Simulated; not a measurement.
# CoF: one candidate structure, part 2 of 4

Aim: relax CoF from this start, litharge type (P4/nmm, No. 129), and see where it ends.

DFT PBE, scalar-relativistic, plane waves, PAW. Earlier steps stand in the parts before.

**4. The relaxation (candidate A)**


File input.yaml:

```yaml
crystal:
  lattice:
    - [3.2934292461, 0.0, 0.0]
    - [0.0, 3.2934292461, 0.0]
    - [0.0, 0.0, 4.1579524467]
  atoms:
    - { symbol: Co, position: [0.0, 0.5, 0.3214196894], spin: 2.45 }
    - { symbol: Co, position: [0.5, 0.0, 0.6785803106], spin: 2.45 }
    - { symbol: F, position: [0.0, 0.0, 0.0] }
    - { symbol: F, position: [0.5, 0.5, 0.0] }
basis:
  ecutwfc: 420
kpoints:
  mp_grid: { grid: [14, 14, 12] }
hamiltonian:
  xc: pbe
scf:
  occupations: { method: gaussian, width: 0.1 }
output:
  forces: true
  stress: true
  eigenvalues: true
  populations: true
magnetization:
  spin_polarized: true
relax:
  adjacent_minimum: "off"
  f_tol: 0.01
  max_steps: 80
  cell: { stress_tol: 0.05 }
```

Run with:

```sh
> dft run input.yaml --threads 1 --pin off --max-ram 2560MiB --backend cpu --events-out ev --progress --plain --runs-dir out
```

Output:

```text
Warning: RAYON_NUM_THREADS=1 ignored (pool sized by the plan → 1); use --threads N
Engine: dft, aarch64-unknown-linux-gnu
Pseudopotentials: kind: paw
Pseudopotential: Co, paw, valence charge 17, recommended cutoff 420 eV (normal), Co.paw
Pseudopotential: F, paw, valence charge 7, recommended cutoff 420 eV (normal), F.paw
Functional definition: PBE
  parameter kappa = 0.804
  parameter beta = 0.06672455060314922
  exchange = pbe_x(kappa = kappa, mu = beta*pi^2/3)
  correlation = pbe_c(beta = beta)
Crystal: 4 atoms, lattice volume = 45.100 Å³
Basis set: ecut = 420 eV, 877 PW (Γ), exchange–correlation on 48×48×60 points (8 copies of the dense FFT grid, shifted against one another)
Bands: 32, of which v1, the nominal top of the filled ones, is band 24 counted from 1 (23 counted from 0)
Symmetry: 16 space group operations
Space group: P4/nmm (ITA 129), of the structure as read, at distance tolerance 3.6e-5 Å
Magnetic group: BNS 129.411 (UNI 1071), of the structure as read, at distance tolerance 3.6e-5 Å
k-points: 252 of 2352
Non-local potential: Co, projectors of the file, l = 0: 3, l = 1: 2, l = 2: 3, l = 3: 1
Non-local potential: F, projectors of the file, l = 0: 2, l = 1: 2, l = 2: 1
PAW form: soft (Blöchl's): semilocal exchange-correlation on the pseudo side does not see the compensation charge
PAW one-centre angular grid: Co, 590 points (default); XC on 64 Gauss nodes
PAW one-centre angular grid: F, 110 points (default); XC on 64 Gauss nodes
Initial density: superposition of atomic densities (chi_scale 0.1, normalization cell, long waves kept (reshape's long-wave potential 0.34 eV rms))
Starting moments: Σ|m| = 4.9 μB on 2 of 4 sites
Initial wavefunctions: pseudopotential atomic-orbital guess
Functional: x = pbe(κ = 0.804, μ = 0.2195149727645171), c = pbe(β = 0.06672455060314922)
SCF iter   1: F=—  HF=-11876.132620 eV  |F-HF|=—  |Δ(HF+E_count)|=         —  Δρ=4.04e-1 (↑2.66e-1 ↓4.04e-1)  dr2=2.02e2  dr2_m=4.56e0  M=2.101 μB ∫|m|=2.459 μB  β_m=0.30  ethr=3.10e-3  ⟨swp⟩=5.5  Hψ=59665  notcnv=0
Mixer restart at iter 1: flushing history
preconditioner: auto → Kerker (q_TF=auto, 2.757 Å⁻¹)  [metal: Δε(μ)=0.002 eV  Ē_g=10.558 eV  σ=0.100 eV  W_gap=0.01  n_scr=18 (ndim 8)  ℏωp=31.3 eV  f_vac=0.000  D(μ)=3.64/eV (n_scr^D=40)]
spin=Collinear: Kerker preconditioning applied to the charge; magnetization (m = ρ↑ − ρ↓) channel mixes plain (no charge-response kernel on spin).
SCF iter   2: F=—  HF=-11868.084656 eV  |F-HF|=—  |Δ(HF+E_count)|=    8.05e0  Δρ=6.40e-2 (↑5.90e-2 ↓6.40e-2)  dr2=5.39e0  dr2_m=3.76e-1  M=4.467 μB ∫|m|=4.623 μB  β_m=0.30  ethr=3.10e-3  ⟨swp⟩=4.0  Hψ=44605  notcnv=0  defer=1332
SCF iter   3: F=—  HF=-11867.039894 eV  |F-HF|=—  |Δ(HF+E_count)|=    1.04e0  Δρ=4.65e-2 (↑4.60e-2 ↓4.65e-2)  dr2=3.95e0  dr2_m=2.54e-1  M=4.482 μB ∫|m|=4.669 μB  β_m=0.63  ethr=3.10e-3  ⟨swp⟩=2.4  Hψ=27250  notcnv=0  defer=1203
SCF iter   4: F=—  HF=-11866.104291 eV  |F-HF|=—  |Δ(HF+E_count)|=   9.36e-1  Δρ=3.78e-2 (↑2.41e-2 ↓3.78e-2)  dr2=1.26e0  dr2_m=4.56e-2  M=4.652 μB ∫|m|=4.960 μB  β_m=0.64  ethr=3.10e-3  ⟨swp⟩=2.9  Hψ=32114  notcnv=0  defer=1180
SCF iter   5: F=—  HF=-11865.995302 eV  |F-HF|=—  |Δ(HF+E_count)|=   1.09e-1  Δρ=1.78e-2 (↑8.31e-3 ↓1.78e-2)  dr2=2.43e-1  dr2_m=3.22e-2  M=4.672 μB ∫|m|=5.021 μB  β_m=0.82  ethr=2.63e-3  ⟨swp⟩=2.1  Hψ=26737  notcnv=0  defer=1168
SCF iter   6: F=—  HF=-11865.962797 eV  |F-HF|=—  |Δ(HF+E_count)|=         —  Δρ=4.93e-3 (↑4.93e-3 ↓3.86e-3)  dr2=1.46e-2  dr2_m=5.13e-4  M=4.667 μB ∫|m|=5.055 μB  β_m=0.82  ethr=5.06e-4  ⟨swp⟩=2.3  Hψ=25249  notcnv=0  defer=1168
Mixer restart at iter 6: flushing history
SCF iter   7: F=—  HF=-11865.971641 eV  |F-HF|=—  |Δ(HF+E_count)|=   8.84e-3  Δρ=1.86e-3 (↑1.36e-3 ↓1.86e-3)  dr2=4.11e-3  dr2_m=6.34e-5  M=4.659 μB ∫|m|=5.048 μB  β_m=0.91  ethr=3.05e-5  ⟨swp⟩=2.1  Hψ=26528  notcnv=0  defer=1175
SCF iter   8: F=—  HF=-11865.972002 eV  |F-HF|=—  |Δ(HF+E_count)|=   3.61e-4  Δρ=8.51e-4 (↑6.86e-4 ↓8.51e-4)  dr2=1.27e-3  dr2_m=8.47e-6  M=4.653 μB ∫|m|=5.042 μB  β_m=0.86  ethr=8.56e-6  ⟨swp⟩=2.1  Hψ=28218  notcnv=0  defer=1186
SCF iter   9: F=—  HF=-11865.971922 eV  |F-HF|=—  |Δ(HF+E_count)|=   7.99e-5  Δρ=1.49e-3 (↑1.14e-3 ↓1.49e-3)  dr2=1.57e-3  dr2_m=2.17e-5  M=4.658 μB ∫|m|=5.048 μB  β_m=0.73  ethr=2.65e-6  ⟨swp⟩=2.0  Hψ=28383  notcnv=0  defer=1236
SCF iter  10: F=—  HF=-11865.971787 eV  |F-HF|=—  |Δ(HF+E_count)|=   1.34e-4  Δρ=4.47e-4 (↑2.57e-4 ↓4.47e-4)  dr2=2.85e-4  dr2_m=8.34e-6  M=4.658 μB ∫|m|=5.047 μB  β_m=0.86  ethr=2.65e-6  ⟨swp⟩=2.0  Hψ=20371  notcnv=0  defer=1221
SCF iter  11: F=—  HF=-11865.971793 eV  |F-HF|=—  |Δ(HF+E_count)|=   5.50e-6  Δρ=1.05e-4 (↑9.60e-5 ↓1.05e-4)  dr2=1.14e-5  dr2_m=3.94e-7  M=4.658 μB ∫|m|=5.048 μB  β_m=0.76  ethr=5.93e-7  ⟨swp⟩=2.0  Hψ=23830  notcnv=0  defer=1232
SCF iter  12: F=—  HF=-11865.971696 eV  |F-HF|=—  |Δ(HF+E_count)|=   9.72e-5  Δρ=7.08e-5 (↑2.76e-5 ↓7.08e-5)  dr2=2.09e-6  dr2_m=3.28e-7  M=4.657 μB ∫|m|=5.048 μB  β_m=0.88  ethr=2.38e-8  ⟨swp⟩=2.1  Hψ=24062  notcnv=0  defer=1232
SCF iter  13: F=—  HF=-11865.971696 eV  |F-HF|=—  |Δ(HF+E_count)|=   6.03e-7  Δρ=1.53e-5 (↑7.03e-6 ↓1.53e-5)  dr2=1.47e-7  dr2_m=1.05e-8  M=4.657 μB ∫|m|=5.047 μB  β_m=0.94  ethr=4.35e-9  ⟨swp⟩=2.0  Hψ=20268  notcnv=0  defer=1235
SCF iter  14: F=—  HF=-11865.971696 eV  |F-HF|=—  |Δ(HF+E_count)|=   1.69e-8  Δρ=2.93e-6 (↑2.15e-6 ↓2.93e-6)  dr2=5.44e-9  dr2_m=8.34e-10  M=4.657 μB ∫|m|=5.047 μB  β_m=0.97  ethr=3.07e-10  ⟨swp⟩=2.0  Hψ=20383  notcnv=0  defer=1235
SCF iter  15: F=-11865.971696 eV  HF=-11865.971696 eV  |F-HF|=2.75e-10  |Δ(HF+E_count)|=   5.66e-9  Δρ=7.37e-7 (↑5.11e-7 ↓7.37e-7)  dr2=4.88e-10  dr2_m=2.95e-11  M=4.657 μB ∫|m|=5.047 μB  ethr=1.13e-11  ⟨swp⟩=7.4  Hψ=64649  notcnv=0
SCF 1 converged in 15 iterations: F = -11865.971696 eV  dr2 = 4.88e-10
relax step   1: F+E_penalty+E_count = -11865.97169638 eV  Δ(F+E_penalty+E_count) = +0.000e0 eV  max|allowed force component| = 1.242e-2 eV/Å  Δτ_max = 0.0000 Å  P = +0.080 GPa  Ω = 45.100 Å³  (15 SCF iters, dr2 threshold 1.00e-7 eV, accepted)
Crystal: 4 atoms, lattice volume = 45.123 Å³
Initial density: handed on by an earlier stage of this run
Starting moments: Σ|m| = 4.9 μB on 2 of 4 sites; this step starts from the density that it was given
Initial wavefunctions: those handed on with the density
iter 1 solved again at ethr=3.28e-8 eV; its pass at ethr=3.10e-3 eV (dr2=1.58e-5 eV) is discarded
SCF iter   1: F=—  HF=-11865.971646 eV  |F-HF|=—  |Δ(HF+E_count)|=         —  Δρ=2.10e-4 (↑1.19e-4 ↓2.10e-4)  dr2=1.67e-5  dr2_m=4.58e-6  M=4.659 μB ∫|m|=5.049 μB  β_m=0.65  ethr=3.28e-8  ⟨swp⟩=3.0  Hψ=75536  notcnv=0
preconditioner: auto → none  [metal: Δε(μ)=0.002 eV  Ē_g=12.234 eV  σ=0.100 eV  W_gap=0.01  n_scr=6 (ndim 8)  ℏωp=31.3 eV  f_vac=0.017  D(μ)=4.06/eV (n_scr^D=40)]
SCF iter   2: F=—  HF=-11865.971655 eV  |F-HF|=—  |Δ(HF+E_count)|=   8.78e-6  Δρ=1.06e-4 (↑6.37e-5 ↓1.06e-4)  dr2=4.81e-6  dr2_m=9.12e-7  M=4.659 μB ∫|m|=5.049 μB  β_m=0.46  ethr=3.28e-8  ⟨swp⟩=2.0  Hψ=23843  notcnv=0
SCF iter   3: F=—  HF=-11865.971655 eV  |F-HF|=—  |Δ(HF+E_count)|=   9.37e-8  Δρ=6.14e-5 (↑2.71e-5 ↓6.14e-5)  dr2=8.11e-7  dr2_m=4.72e-7  M=4.659 μB ∫|m|=5.049 μB  β_m=0.52  ethr=1.00e-8  ⟨swp⟩=2.0  Hψ=24161  notcnv=0
SCF iter   4: F=—  HF=-11865.971657 eV  |F-HF|=—  |Δ(HF+E_count)|=   1.90e-6  Δρ=2.79e-5 (↑2.32e-5 ↓2.79e-5)  dr2=1.19e-7  dr2_m=1.89e-7  M=4.659 μB ∫|m|=5.049 μB  β_m=0.62  ethr=1.69e-9  ⟨swp⟩=2.5  Hψ=25974  notcnv=0
SCF iter   5: F=—  HF=-11865.971658 eV  |F-HF|=—  |Δ(HF+E_count)|=   6.93e-7  Δρ=2.47e-5 (↑4.53e-6 ↓2.47e-5)  dr2=2.24e-7  dr2_m=5.15e-8  M=4.659 μB ∫|m|=5.049 μB  β_m=0.64  ethr=2.48e-10  ⟨swp⟩=2.3  Hψ=26799  notcnv=0
SCF iter   6: F=—  HF=-11865.971658 eV  |F-HF|=—  |Δ(HF+E_count)|=   3.22e-7  Δρ=8.26e-6 (↑8.26e-6 ↓6.97e-6)  dr2=1.39e-8  dr2_m=1.68e-8  M=4.659 μB ∫|m|=5.050 μB  β_m=0.68  ethr=2.48e-10  ⟨swp⟩=2.0  Hψ=28365  notcnv=0
SCF iter   7: F=-11865.971658 eV  HF=-11865.971658 eV  |F-HF|=1.19e-9  |Δ(HF+E_count)|=   3.41e-8  Δρ=1.87e-6 (↑1.24e-6 ↓1.87e-6)  dr2=2.23e-9  dr2_m=2.76e-10  M=4.660 μB ∫|m|=5.050 μB  ethr=2.89e-11  ⟨swp⟩=1.5  Hψ=45766  notcnv=0
SCF 2 converged in 7 iterations: F = -11865.971658 eV  dr2 = 2.23e-9
relax step   2: F+E_penalty+E_count = -11865.97165795 eV  Δ(F+E_penalty+E_count) = +3.843e-5 eV  max|allowed force component| = 9.497e-3 eV/Å  Δτ_max = 0.0005 Å  P = +0.024 GPa  Ω = 45.123 Å³  energy of the carried Pulay correction = -8.737e-5 eV  (7 SCF iters, dr2 threshold 1.64e-7 eV, accepted)
Initial wavefunctions: pseudopotential atomic-orbital guess (no wavefunctions were taken with the density)
iter 1 solved again at ethr=1.78e-8 eV; its pass at ethr=3.10e-3 eV (dr2=8.56e-6 eV) is discarded
SCF iter   1: F=—  HF=-11865.971685 eV  |F-HF|=—  |Δ(HF+E_count)|=         —  Δρ=3.44e-5 (↑3.44e-5 ↓2.72e-5)  dr2=1.45e-8  dr2_m=3.77e-7  M=4.660 μB ∫|m|=5.050 μB  β_m=0.65  ethr=1.78e-8  ⟨swp⟩=4.0  Hψ=107471  notcnv=0
preconditioner: auto → none  [metal: Δε(μ)=0.002 eV  Ē_g=12.233 eV  σ=0.100 eV  W_gap=0.01  n_scr=6 (ndim 8)  ℏωp=31.3 eV  f_vac=0.017  D(μ)=4.07/eV (n_scr^D=40)]
SCF iter   2: F=—  HF=-11865.971714 eV  |F-HF|=—  |Δ(HF+E_count)|=   2.85e-5  Δρ=1.24e-5 (↑1.24e-5 ↓9.90e-6)  dr2=1.20e-8  dr2_m=4.62e-8  M=4.660 μB ∫|m|=5.050 μB  β_m=0.63  ethr=3.02e-11  ⟨swp⟩=2.0  Hψ=24964  notcnv=0
SCF iter   3: F=—  HF=-11865.971718 eV  |F-HF|=—  |Δ(HF+E_count)|=   4.13e-6  Δρ=4.04e-6 (↑3.76e-6 ↓4.04e-6)  dr2=1.58e-8  dr2_m=5.28e-10  M=4.660 μB ∫|m|=5.050 μB  β_m=0.51  ethr=2.50e-11  ⟨swp⟩=2.0  Hψ=24288  notcnv=0
SCF iter   4: F=—  HF=-11865.971718 eV  |F-HF|=—  |Δ(HF+E_count)|=   3.80e-8  Δρ=2.98e-7 (↑2.61e-7 ↓2.98e-7)  dr2=2.21e-11  dr2_m=1.74e-11  M=4.660 μB ∫|m|=5.050 μB  β_m=0.54  ethr=2.50e-11  ⟨swp⟩=2.0  Hψ=23779  notcnv=0
SCF iter   5: F=—  HF=-11865.971718 eV  |F-HF|=—  |Δ(HF+E_count)|=   3.48e-8  Δρ=3.72e-7 (↑9.66e-8 ↓3.72e-7)  dr2=5.03e-11  dr2_m=1.44e-11  M=4.660 μB ∫|m|=5.050 μB  β_m=0.54  ethr=1.00e-12  ⟨swp⟩=2.3  Hψ=22242  notcnv=0
SCF iter   6: F=—  HF=-11865.971718 eV  |F-HF|=—  |Δ(HF+E_count)|=  8.00e-11  Δρ=1.60e-7 (↑1.60e-7 ↓7.38e-8)  dr2=1.85e-12  dr2_m=5.10e-12  M=4.660 μB ∫|m|=5.050 μB  β_m=0.66  ethr=1.00e-12  ⟨swp⟩=2.3  Hψ=19297  notcnv=0
SCF iter   7: F=-11865.971718 eV  HF=-11865.971718 eV  |F-HF|=2.18e-11  |Δ(HF+E_count)|=  2.18e-11  Δρ=2.78e-7 (↑4.50e-8 ↓2.78e-7)  dr2=2.98e-11  dr2_m=7.36e-12  M=4.660 μB ∫|m|=5.050 μB  ethr=1.00e-12  ⟨swp⟩=2.0  Hψ=44607  notcnv=0
SCF 3 converged in 7 iterations: F = -11865.971718 eV  dr2 = 2.98e-11
relax step   3: F+E_penalty+E_count = -11865.97171802 eV  Δ(F+E_penalty+E_count) = -6.007e-5 eV  max|allowed force component| = 9.507e-3 eV/Å  Δτ_max = 0.0000 Å  P = +0.027 GPa  Ω = 45.123 Å³  stress off target by 2.91e-2 GPa  SCF on the basis re-selected at this cell (its energy is not comparable with the rows above)  (7 SCF iters)
basis re-selected at this cell: Δ(F+E_penalty+E_count) = -6.007e-5 eV, ΔP = +0.003 GPa vs the last step (what re-selecting the basis moved, of the pressure what is left beyond the Pulay correction that the steps carried, after the strain that the cell walked since its last selection, with what the two solves' SCF thresholds leave and, on support functions, any second-order correction that the steps lacked; it is no measure of the basis error at this ecutwfc). This SCF's stress stands 2.91e-2 GPa from its target on what of the cell is left free (relax.cell.stress_tol is 5.00e-2 GPa) and its largest allowed force component is 9.51e-3 eV/Å (relax.f_tol is 1.00e-2 eV/Å): within both
SCF converged after 7 iterations
Magnetization: 4.6595 μB (26.3298 up, 21.6702 down)
Absolute magnetization: 5.0501 μB (∫|ρ↑−ρ↓|, with the PAW one-centre terms)
Spin contamination: 0.1284 ħ² per cell (⟨S²⟩ above its minimum at these occupations)
Per-site moments (μB) at R_I (Å): [(2.2396406528075916, 0.8749590360324241), (2.2396406528075907, 0.8749590360324241), (0.10638623009606284, 0.8749590360324241), (0.10638623009606296, 0.8749590360324241)]
Free energy (F): -11865.971718 eV
Harris-Foulkes:  -11865.971718 eV  (|F-HF|=2.18e-11)
Internal energy: -11865.951374 eV  (E = F + TS)
E sigma→0 (E₀):  -11865.961546 eV
Entropy (-TS):   -0.020344 eV (-5.086 meV/atom)
Fermi energy:    10.726008 eV
--- Per-component energies (eV) ---
  E_band       = -761.873197
  E_kinetic    = 1301.184992
  E_local      = -7764.289577  (includes V_loc(G=0)·N_el)
  E_nonlocal   = 1073.849442
  E_hartree    = 3173.916874
  E_xc         = -468.874821
  E_vxc        = -603.210316  (∫ρ·V_xc dr)
  E_paw        = -3437.649985  (= ΣΔE_a)
  E_vpaw       = -1117.244801  (= ΣTr[D̂ρ^β])
  E_aug_tail   = 0.003833  (compensation charges beyond the density's cutoff)
  E_ewald      = -5744.092132
  E_smearing   = -0.020344  (= −TS)
  E_closure    = 0.000000  (closes the sum)
  Σ components = -11865.971718   (vs F -11865.971718, Δ=0.00e0)
--- Forces (eV/Å), atoms counted from 1 ---
  atom   1  Co    -0.00000000     0.00000000     0.00950737
  atom   2  Co     0.00000000     0.00000000    -0.00950737
  atom   3  F      0.00000000     0.00000000    -0.00000000
  atom   4  F     -0.00000000     0.00000000     0.00000000
  max |Σ_I F_I| component: 2.78e-17 eV/Å
--- Stress (GPa, compression-positive) ---
        0.029127       0.000000       0.000000
        0.000000       0.029127       0.000000
        0.000000       0.000000       0.023025
  P = ⅓ Tr σ = 0.0271 GPa (0.271 kbar)
--- Band table (eV; the first three rows and the last of 504) ---
  k-point 0 ↑: bands = ["-85.8172", "-85.8087", "-49.1770", "-49.1770", "-49.1467", "-49.1467", "-48.9311", "-48.9051", "-14.2138", "-12.4290", "3.4785", "3.5744", "3.5744", "4.7835", "6.5889", "6.5889", "6.9150", "7.1885", "8.2918", "8.3532", "8.4661", "8.4661", "9.0147", "9.0147", "9.0709", "9.0874", "9.2914", "20.1511", "20.6677", "20.8673", "20.8673", "21.4604"]
  k-point 1 ↑: bands = ["-85.8172", "-85.8087", "-49.1770", "-49.1770", "-49.1468", "-49.1468", "-48.9310", "-48.9053", "-14.2120", "-12.4285", "3.3843", "3.5701", "3.5701", "4.7459", "6.5753", "6.5753", "7.0490", "7.2466", "8.2955", "8.3818", "8.4839", "8.4839", "9.0320", "9.0320", "9.0830", "9.0835", "9.2746", "19.3609", "20.7538", "20.7538", "20.9368", "22.0304"]
  k-point 2 ↑: bands = ["-85.8173", "-85.8088", "-49.1768", "-49.1768", "-49.1469", "-49.1469", "-48.9304", "-48.9059", "-14.2073", "-12.4272", "3.1564", "3.5580", "3.5580", "4.6497", "6.5396", "6.5396", "7.3689", "7.4021", "8.3057", "8.4778", "8.5287", "8.5287", "9.0727", "9.0814", "9.0814", "9.1265", "9.2250", "18.3139", "20.4670", "20.4670", "21.0476", "23.1118"]
  k-point 251 ↓: bands = ["-83.0350", "-83.0350", "-46.4193", "-46.4193", "-46.3774", "-46.3774", "-46.3107", "-46.3107", "-13.0402", "-13.0402", "2.8974", "2.8974", "4.7254", "4.7254", "7.5536", "7.5536", "9.0929", "9.0929", "9.6201", "9.6201", "10.6593", "10.6593", "11.4457", "11.4457", "11.6168", "11.6168", "15.8890", "15.8890", "17.0138", "17.0138", "22.7212", "22.7212"]
--- Relaxed structure (2 steps of the walk, 2 accepted, 1 SCFs on fresh bases) ---
  F+E_penalty+E_count = -11865.97171802 eV   max|allowed force component| = 9.507e-3 eV/Å   (the final SCF, on the basis selected at the relaxed cell)
  cell:  # Å, volume = 45.1230 Å³
    - [3.291827833292347, 1.1137219425006294e-35, 0.0]
    - [1.1137219425006294e-35, 3.291827833292347, 0.0]
    - [0.0, 0.0, 4.164128009016238]
  atoms:
    - { symbol: Co, position: [1.4276843532792205e-37, 0.49999999999999994, 0.32130167660087766] }
    - { symbol: Co, position: [0.49999999999999994, -3.3409558876152446e-52, 0.6786983233991224] }
    - { symbol: F, position: [-1.998758094590909e-37, 1.256727927116218e-88, 0.0] }
    - { symbol: F, position: [0.49999999999999994, 0.49999999999999994, -9.263838242862874e-35] }
--- Löwdin populations: 4 sites ---
  site symbol       q [e]    m [muB]
     0     Co     16.2289     2.2488
     1     Co     16.2289     2.2488
     2      F      7.5916     0.1319
     3      F      7.5916     0.1319
  spilling = 0.007479 (of n_electrons = 48.000000)
```

Run time: 2.3 min. Hardware: 1 thread of Arm Neoverse V2, shared host; peak memory 0.75 GiB.

The steps of the relaxation:

```csv
step,E - E(step 1) (eV/cell),largest force component (eV/Å),pressure (GPa),volume (Å³)
1,0.0000,0.0124,0.08,45.10
2,0.0000,0.0095,0.02,45.12
3,0.0000,0.0095,0.03,45.12
```

Step 1 is the start. Step 3 repeats the geometry before it on a plane-wave basis chosen anew for that cell, so its energy need not be comparable with the rows above.

|  | before | after | change |
| --- | --- | --- | --- |
| a (Å) | 3.293 | 3.292 | 0.0 % |
| b (Å) | 3.293 | 3.292 | 0.0 % |
| c (Å) | 4.158 | 4.164 | +0.1 % |
| volume (Å³/atom) | 11.27 | 11.28 | +0.1 % |
| shortest distance (Å) | 2.121 | 2.121 | 0.0 % |
| space group (0.01 Å) | P4/nmm | P4/nmm | same |

Forces and stress were held to the start's 16 operations: a distortion of lower symmetry was not tested.

Per atom:

```
atom  moment in the atom's sphere (μB)  Löwdin electrons
 Co1                              2.24             16.23
 Co2                              2.24             16.23
  F3                              0.11              7.59
  F4                              0.11              7.59
```

The Löwdin counts miss 0.36 of the 48 electrons, which the atomic orbitals do not span, so they are no charges.

**5. The same system, input altered**

File input.yaml:

```yaml
crystal:
  lattice:
    - [3.2918278333, 0.0, 0.0]
    - [0.0, 3.2918278333, 0.0]
    - [0.0, 0.0, 4.164128009]
  atoms:
    - { symbol: Co, position: [0.0, 0.5, 0.3213016766], spin: 2.45 }
    - { symbol: Co, position: [0.5, 0.0, 0.6786983234], spin: 2.45 }
    - { symbol: F, position: [0.0, 0.0, 0.0] }
    - { symbol: F, position: [0.5, 0.5, 0.0] }
basis:
  ecutwfc: 420
kpoints:
  mp_grid: { grid: [14, 13, 13] }
hamiltonian:
  xc: pbe
scf:
  occupations: { method: gaussian, width: 0.1 }
  max_iter: 50
output:
  forces: true
  eigenvalues: true
  stress: true
magnetization:
  spin_polarized: true
```

Run with:

```sh
> dft run input.yaml --threads 1 --pin off --max-ram 2560MiB --backend cpu --events-out ev --progress --plain --runs-dir out
```

Output, cut to the lines that bear on the results:

```text
Warning: crystal.symmetry: narrowed to the stabiliser of the k-point mesh — unitary ops 16 → 8; excluded 8 operations that carry a point of the 14×13×13 mesh (shift [0, 0, 0]) off the mesh (the run samples exactly the mesh kpoints.mp_grid names, as under crystal.symmetry.detect: false, [...]
Warning: RAYON_NUM_THREADS=1 ignored (pool sized by the plan → 1); use --threads N
[...]
Pseudopotentials: kind: paw
Pseudopotential: Co, paw, valence charge 17, recommended cutoff 420 eV (normal), Co.paw
Pseudopotential: F, paw, valence charge 7, recommended cutoff 420 eV (normal), F.paw
[...]
Free energy (F): -11865.971569 eV
[...]
E sigma→0 (E₀):  -11865.961431 eV
Entropy (-TS):   -0.020276 eV (-5.069 meV/atom)
Fermi energy:    10.727590 eV
[...]
--- Forces (eV/Å), atoms counted from 1 ---
  atom   1  Co     0.00000000     0.00000000     0.00476474
  atom   2  Co     0.00000000     0.00000000    -0.00476474
  atom   3  F      0.00000000     0.00000000     0.00279664
  atom   4  F      0.00000000     0.00000000    -0.00279664
[...]
--- Stress (GPa, compression-positive) ---
        0.048454       0.000000       0.000000
        0.000000      -0.006491       0.000000
        0.000000       0.000000      -0.011112
  P = ⅓ Tr σ = 0.0103 GPa (0.103 kbar)
--- Band table (eV; the first three rows and the last of 784) ---
[...]
```

Wall time 88 s (1 thread of Arm Neoverse V2, shared host); peak memory 0.95 GiB.

**6. Can this result be trusted?**

The program finished normally, with warnings (symmetry narrowed by mesh). Its log warns: «crystal.symmetry: narrowed to the stabiliser of the k-point mesh — unitary ops 16 → 8; excluded 8 operations that carry a point of the 14×13×13 mesh (shift [0, 0 ...»

In the input, kpoints.mp_grid.grid is [14, 13, 13]. The risk: uneven k-mesh. No harm here: the energy lies within 1 meV an atom of the sound run's.

The way back: set kpoints.mp_grid.grid to [14, 14, 12].

```
    run     ending  energy change  pressure (GPa)  gap (eV)  abs. moment (μB)  force (eV/Å)  cycles     time
 step 4  converged              0             0.0      0.00              5.05          0.01       -  2.3 min
altered  converged   0.0 meV/atom             0.0      0.00              5.05          0.00      14     88 s
```

Changing the k-point mesh leaves the energy as it was (0.0 meV/atom).

[end of part 2 of 4]
